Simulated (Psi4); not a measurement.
# SiH2Br− (SMILES [SiH2-]Br) at PBE0/heavy-aug-cc-pVDZ (sweep point 3), part 2 of 2

Psi4 1.11.

### 3 Doublet [SiH2Br]2−

Input file brh2si.dat:

```
memory 1.6 GB

molecule {
  -2 2
  Si    -0.191960    -0.343010    -0.619410
  Br     1.687710    -0.271360     0.911070
  H     -1.209900    -0.529990     0.461390
  H     -0.285850     1.144360    -0.753060
  units angstrom
  symmetry c1
}

set reference uks
set puream true
set scf_type pk
set dft_radial_points 99
set dft_spherical_points 590
set maxiter 150

energy("pbe0/heavy-aug-cc-pVDZ")
print_variables()
```

Run with:

```
$ psi4 brh2si.dat brh2si.out -n 1
```

brh2si.out:

```text
Psi4 1.11 release

   => Loading Basis Set <=

    Name: HEAVY-AUG-CC-PVDZ
    Role: ORBITAL
    Keyword: BASIS

         ---------------------------------------------------------
                                   SCF
                              UKS Reference
                        1 Threads,   1525 MiB Core
         ---------------------------------------------------------

  ==> Geometry <==

    Molecular point group: c1
    Full point group: C1

    Geometry (in Angstrom), charge = -2, multiplicity = 2:

       Center              X                  Y                   Z               Mass
    ------------   -----------------  -----------------  -----------------  -----------------
         SI          -1.351746081773    -0.063951942135    -1.117771342795    27.976926534650
         BR           0.527923918227     0.007698057865     0.412708657205    78.918337600000
         H           -2.369686081773    -0.250931942135    -0.036971342795     1.007825032230
         H           -1.445636081773     1.423418057865    -1.251421342795     1.007825032230

  Running in c1 symmetry.

  Rotational constants: A =      3.87796  B =      0.12918  C =      0.12837 [cm^-1]
  Rotational constants: A = 116258.28247  B =   3872.78057  C =   3848.44077 [MHz]
  Nuclear repulsion =  129.644243422419237

  Charge       = -2
  Multiplicity = 2
  Electrons    = 53
  Nalpha       = 27
  Nbeta        = 26

  ==> Algorithm <==

  SCF Algorithm Type is PK.
  DIIS enabled.
  MOM disabled.
  Fractional occupation disabled.
  Guess Type is SAD.
  Energy threshold   = 1.00e-06
  Density threshold  = 1.00e-06
  Integral threshold = 1.00e-12

  ==> Primary Basis <==

  Basis Set: HEAVY-AUG-CC-PVDZ
    Blend: HEAVY-AUG-CC-PVDZ
    Number of shells: 31
    Number of basis functions: 73
    Number of Cartesian functions: 78
    Spherical Harmonics?: true
    Max angular momentum: 2

  ==> DFT Potential <==

   => LibXC <=

    Version 7.1.2

   => Composite Functional: PBE0 <=

    PBE0 Hyb-GGA Exchange-Correlation Functional

    Deriv               =              1
    GGA                 =           TRUE
    Meta                =          FALSE

    Exchange Hybrid     =           TRUE
    MP2 Hybrid          =          FALSE

   => Exchange Functionals <=

    0.7500   Perdew, Burke & Ernzerhof

   => Exact (HF) Exchange <=

    0.2500               HF

   => Correlation Functionals <=

    1.0000   Perdew, Burke & Ernzerhof

   => LibXC Density Thresholds  <==

    XC_HYB_GGA_XC_PBEH:  1.00E-15

   => Molecular Quadrature <=

    Radial Scheme          =       TREUTLER
    Pruning Scheme         =           NONE
    Nuclear Scheme         =       TREUTLER

    Blocking Scheme        =         OCTREE
    BS radius alpha        =              1
    Pruning alpha          =              1
    Radial Points          =             99
    Spherical Points       =            590
    Total Points           =         226814
    Total Blocks           =           1735
    Max Points             =            256
    Max Functions          =             73
    Weights Tolerance      =       1.00E-15

  ==> Integral Setup <==

  Using in-core PK algorithm.
   Calculation information:
      Number of atoms:                   4
      Number of AO shells:              31
      Number of primitives:            156
      Number of atomic orbitals:        78
      Number of basis functions:        73

      Integral cutoff                 1.00e-12
      Number of threads:                 1

  Performing in-core PK
  Using 7298102 doubles for integral storage.
  We computed 123129 shell quartets total.
  Whereas there are 123256 unique shell quartets.

  ==> DiskJK: Disk-Based J/K Matrices <==

    J tasked:                  Yes
    K tasked:                  Yes
    wK tasked:                  No
    Memory [MiB]:              695
    Schwarz Cutoff:          1E-12

  Cached 100.0% of DFT collocation blocks in 0.439 [GiB].

  Minimum eigenvalue in the overlap matrix is 4.5033418789E-03.
  Reciprocal condition number of the overlap matrix is 9.0922528113E-04.
    Using symmetric orthogonalization.

  ==> Pre-Iterations <==

  SCF Guess: Superposition of Atomic Densities via on-the-fly atomic UHF (no occupation information).

   -------------------------
    Irrep   Nso     Nmo
   -------------------------
     A         73      73
   -------------------------
    Total      73      73
   -------------------------

  ==> Iterations <==

                        Total Energy        Delta E     RMS |[F,P]|

   @UKS iter SAD: -2862.60420665364472   -2.86260e+03   0.00000e+00
   @UKS iter   1: -2863.83415401969660   -1.22995e+00   1.12323e-02 DIIS/ADIIS
   @UKS iter   2: -2862.72029261656644    1.11386e+00   1.75063e-02 DIIS/ADIIS
   @UKS iter   3: -2864.27732940852184   -1.55704e+00   1.84690e-03 DIIS/ADIIS
   @UKS iter   4: -2864.29810928369398   -2.07799e-02   1.36542e-03 DIIS/ADIIS
   @UKS iter   5: -2864.30672225145872   -8.61297e-03   4.29731e-04 DIIS/ADIIS
   @UKS iter   6: -2864.30767761113930   -9.55360e-04   2.01480e-04 DIIS/ADIIS
   @UKS iter   7: -2864.30801107580146   -3.33465e-04   6.52099e-05 DIIS
   @UKS iter   8: -2864.30806552659442   -5.44508e-05   1.84031e-05 DIIS
   @UKS iter   9: -2864.30806991103191   -4.38444e-06   8.37267e-06 DIIS
   @UKS iter  10: -2864.30807100971833   -1.09869e-06   2.93031e-06 DIIS
   @UKS iter  11: -2864.30807123765408   -2.27936e-07   1.27698e-06 DIIS
   @UKS iter  12: -2864.30807128135075   -4.36967e-08   5.34703e-07 DIIS
  Energy and wave function converged.

  ==> Post-Iterations <==

   Electrons on quadrature grid:
      Nalpha   =   27.0001548798 ; deviation = 1.549e-04
      Nbeta    =   26.0000024399 ; deviation = 2.440e-06
      Ntotal   =   53.0001573197 ; deviation = 1.573e-04

   @Spin Contamination Metric:   8.408247885E-04
   @S^2 Expected:                7.500000000E-01
   @S^2 Observed:                7.508408248E-01
   @S   Expected:                5.000000000E-01
   @S   Observed:                5.000000000E-01

    Orbital Energies [Eh]
    ---------------------

    Alpha Occupied:

       1A   -482.952006     2A    -65.941160     3A    -62.354974
       4A    -56.128210     5A    -56.126752     6A    -56.126632
       7A     -8.460116     8A     -6.266997     9A     -6.261326
      10A     -6.260882    11A     -5.007837    12A     -3.344428
      13A     -3.340318    14A     -3.337932    15A     -2.349193
      16A     -2.347641    17A     -2.347282    18A     -2.342692
      19A     -2.342685    20A     -0.455350    21A     -0.202131
      22A     -0.040076    23A     -0.031992    24A      0.003426
      25A      0.020325    26A      0.103907    27A      0.180878

    Alpha Virtual:

      28A      0.236686    29A      0.242493    30A      0.252471
      31A      0.290235    32A      0.310012    33A      0.314113
      34A      0.316688    35A      0.352990    36A      0.398277
      37A      0.426328    38A      0.437899    39A      0.440172
      40A      0.465789    41A      0.533874    42A      0.543525
      43A      0.598212    44A      0.614253    45A      0.623634
      46A      0.642967    47A      0.663864    48A      0.697294
      49A      0.710371    50A      0.787724    51A      0.804411
      52A      0.826976    53A      0.865637    54A      0.867761
      55A      0.873110    56A      0.897781    57A      1.028533
      58A      1.036268    59A      1.124873    60A      1.142757
      61A      1.317439    62A      1.318892    63A      1.332716
      64A      1.376539    65A      1.393799    66A      1.398217
      67A      1.476642    68A      1.668348    69A      1.773424
      70A      1.949364    71A      1.967722    72A      2.284112
      73A      2.290529

    Beta Occupied:

       1A   -482.951965     2A    -65.940984     3A    -62.354906
       4A    -56.128196     5A    -56.126733     6A    -56.126613
       7A     -8.459981     8A     -6.267011     9A     -6.261240
      10A     -6.260795    11A     -5.007581    12A     -3.343800
      13A     -3.340161    14A     -3.337833    15A     -2.349161
      16A     -2.347600    17A     -2.347241    18A     -2.342587
      19A     -2.342580    20A     -0.454755    21A     -0.200218
      22A     -0.039276    23A     -0.030588    24A      0.004180
      25A      0.020897    26A      0.105343

    Beta Virtual:

      27A      0.222468    28A      0.248636    29A      0.249494
      30A      0.258113    31A      0.297812    32A      0.318696
      33A      0.320489    34A      0.323264    35A      0.354218
      36A      0.399006    37A      0.430710    38A      0.441510
      39A      0.444062    40A      0.468788    41A      0.534778
      42A      0.546857    43A      0.599475    44A      0.615428
      45A      0.628079    46A      0.645219    47A      0.666499
      48A      0.699435    49A      0.712714    50A      0.790358
      51A      0.805560    52A      0.827718    53A      0.868264
      54A      0.870458    55A      0.875906    56A      0.900193
      57A      1.030021    58A      1.037516    59A      1.125759
      60A      1.144041    61A      1.318623    62A      1.320145
      63A      1.333593    64A      1.378183    65A      1.395470
      66A      1.399805    67A      1.478123    68A      1.668303
      69A      1.774161    70A      1.949878    71A      1.968252
      72A      2.284262    73A      2.290797

    Final Occupation by Irrep:
              A
    DOCC [    26 ]
    SOCC [     1 ]
    NA   [    27 ]
    NB   [    26 ]

  @UKS Final Energy: -2864.30807128135075

   => Energetics <=

    Nuclear Repulsion Energy =            129.6442434224192368
    One-Electron Energy =               -4260.0562605504646854
    Two-Electron Energy =                1351.1826816352634069
    DFT Exchange-Correlation Energy =     -85.0787357885685225
    Empirical Dispersion Energy =           0.0000000000000000
    VV10 Nonlocal Energy =                  0.0000000000000000
    Total Energy =                      -2864.3080712813507489

  UHF NO Occupations:
  HONO-2 :   25  A 1.9999751
  HONO-1 :   26  A 1.9996333
  HONO-0 :   27  A 1.0000000
  LUNO+0 :   28  A 0.0003667
  LUNO+1 :   29  A 0.0000249
  LUNO+2 :   30  A 0.0000105
  LUNO+3 :   31  A 0.0000100

Computation Completed

Properties will be evaluated at   0.000000,   0.000000,   0.000000 [a0]

Properties computed using the SCF density matrix

 Multipole Moments:

 ------------------------------------------------------------------------------------
     Multipole            Electronic (a.u.)      Nuclear  (a.u.)        Total (a.u.)
 ------------------------------------------------------------------------------------

 L = 1.  Multiply by 2.5417464519 to convert [e a0] to [Debye]
 Dipole X            :         11.2268344           -8.0548257            3.1720088
 Dipole Y            :         -0.8014416            1.0329072            0.2314656
 Dipole Z            :          7.4447362           -4.7099316            2.7348045
 Magnitude           :                                                    4.1945646

 ------------------------------------------------------------------------------------

	total time  =         51 seconds =       0.85 minutes

  Variable Map:
  ----------------------------------------------------------------------------
  "CURRENT ENERGY"              =>   -2864.308071281351
  "CURRENT REFERENCE ENERGY"    =>   -2864.308071281351
  "DD SOLVATION ENERGY"         =>       0.000000000000
  "DFT FUNCTIONAL TOTAL ENERGY" =>   -2864.308071281351
  "DFT TOTAL ENERGY"            =>   -2864.308071281351
  "DFT VV10 ENERGY"             =>       0.000000000000
  "DFT XC ENERGY"               =>     -85.078735788569
  "GRID ELECTRONS ALPHA"        =>      27.000154879841
  "GRID ELECTRONS BETA"         =>      26.000002439876
  "GRID ELECTRONS TOTAL"        =>      53.000157319717
  "NUCLEAR REPULSION ENERGY"    =>     129.644243422419
  "ONE-ELECTRON ENERGY"         =>   -4260.056260550465
  "PCM POLARIZATION ENERGY"     =>       0.000000000000
  "PE ENERGY"                   =>       0.000000000000
  "SCF ITERATION ENERGY"        =>   -2864.308071281351
  "SCF ITERATIONS"              =>      12.000000000000
  "SCF TOTAL ENERGY"            =>   -2864.308071281351
  "TWO-ELECTRON ENERGY"         =>    1351.182681635263
  "XC GRID RADIAL POINTS"       =>      99.000000000000
  "XC GRID SPHERICAL POINTS"    =>     590.000000000000
  "XC GRID TOTAL POINTS"        =>  226814.000000000000

  Array Variable Map:
  ----------------------------------------------------------------------------
  "CURRENT DIPOLE"              =>       3.172008769553 ... 2.734804534806 1 by 3
  "SCF DIPOLE"                  =>       3.172008769553 ... 2.734804534806 1 by 3
  "SCF TOTAL ENERGIES"          =>   -2862.604206653645 ... -2864.308071281351 1 by 13

    Psi4 run time: 0:00:50.84
```

Run time: 55 s. Hardware: 1 thread of AMD EPYC 7R43 (Zen 3), shared host; peak memory 0.94 GiB.

### 4 What came out

This closing draws on all 2 parts.

Level: PBE0/heavy-aug-cc-pVDZ (sweep point 3).

| quantity | value |
| --- | --- |
| singlet SiH2Br−: total energy | -2864.45927 Eh |
| singlet SiH2Br−: HOMO energy | -0.47 eV |
| singlet SiH2Br−: LUMO energy | 3.43 eV |
| singlet SiH2Br−: HOMO–LUMO gap (to an unbound level, set by the basis) | 3.90 eV |
| doublet [SiH2Br]2−: total energy | -2864.30807 Eh |
| doublet [SiH2Br]2−: HOMO energy (highest over α and β) | 4.92 eV |
| doublet [SiH2Br]2−: LUMO energy (lowest over α and β) | 6.05 eV |
| doublet [SiH2Br]2−: ⟨S²⟩ | 0.751 |
| vertical electron affinity (to the doublet dianion) | -4.114 eV |

In words: The dianion lies 4.11 eV (95 kcal/mol) above the anion: the electron isn't bound at this level, and such a value depends on the basis. The HOMO (doublet [SiH2Br]2−) lies at positive energy, 4.92 eV; only total energies tell whether the electron is bound.
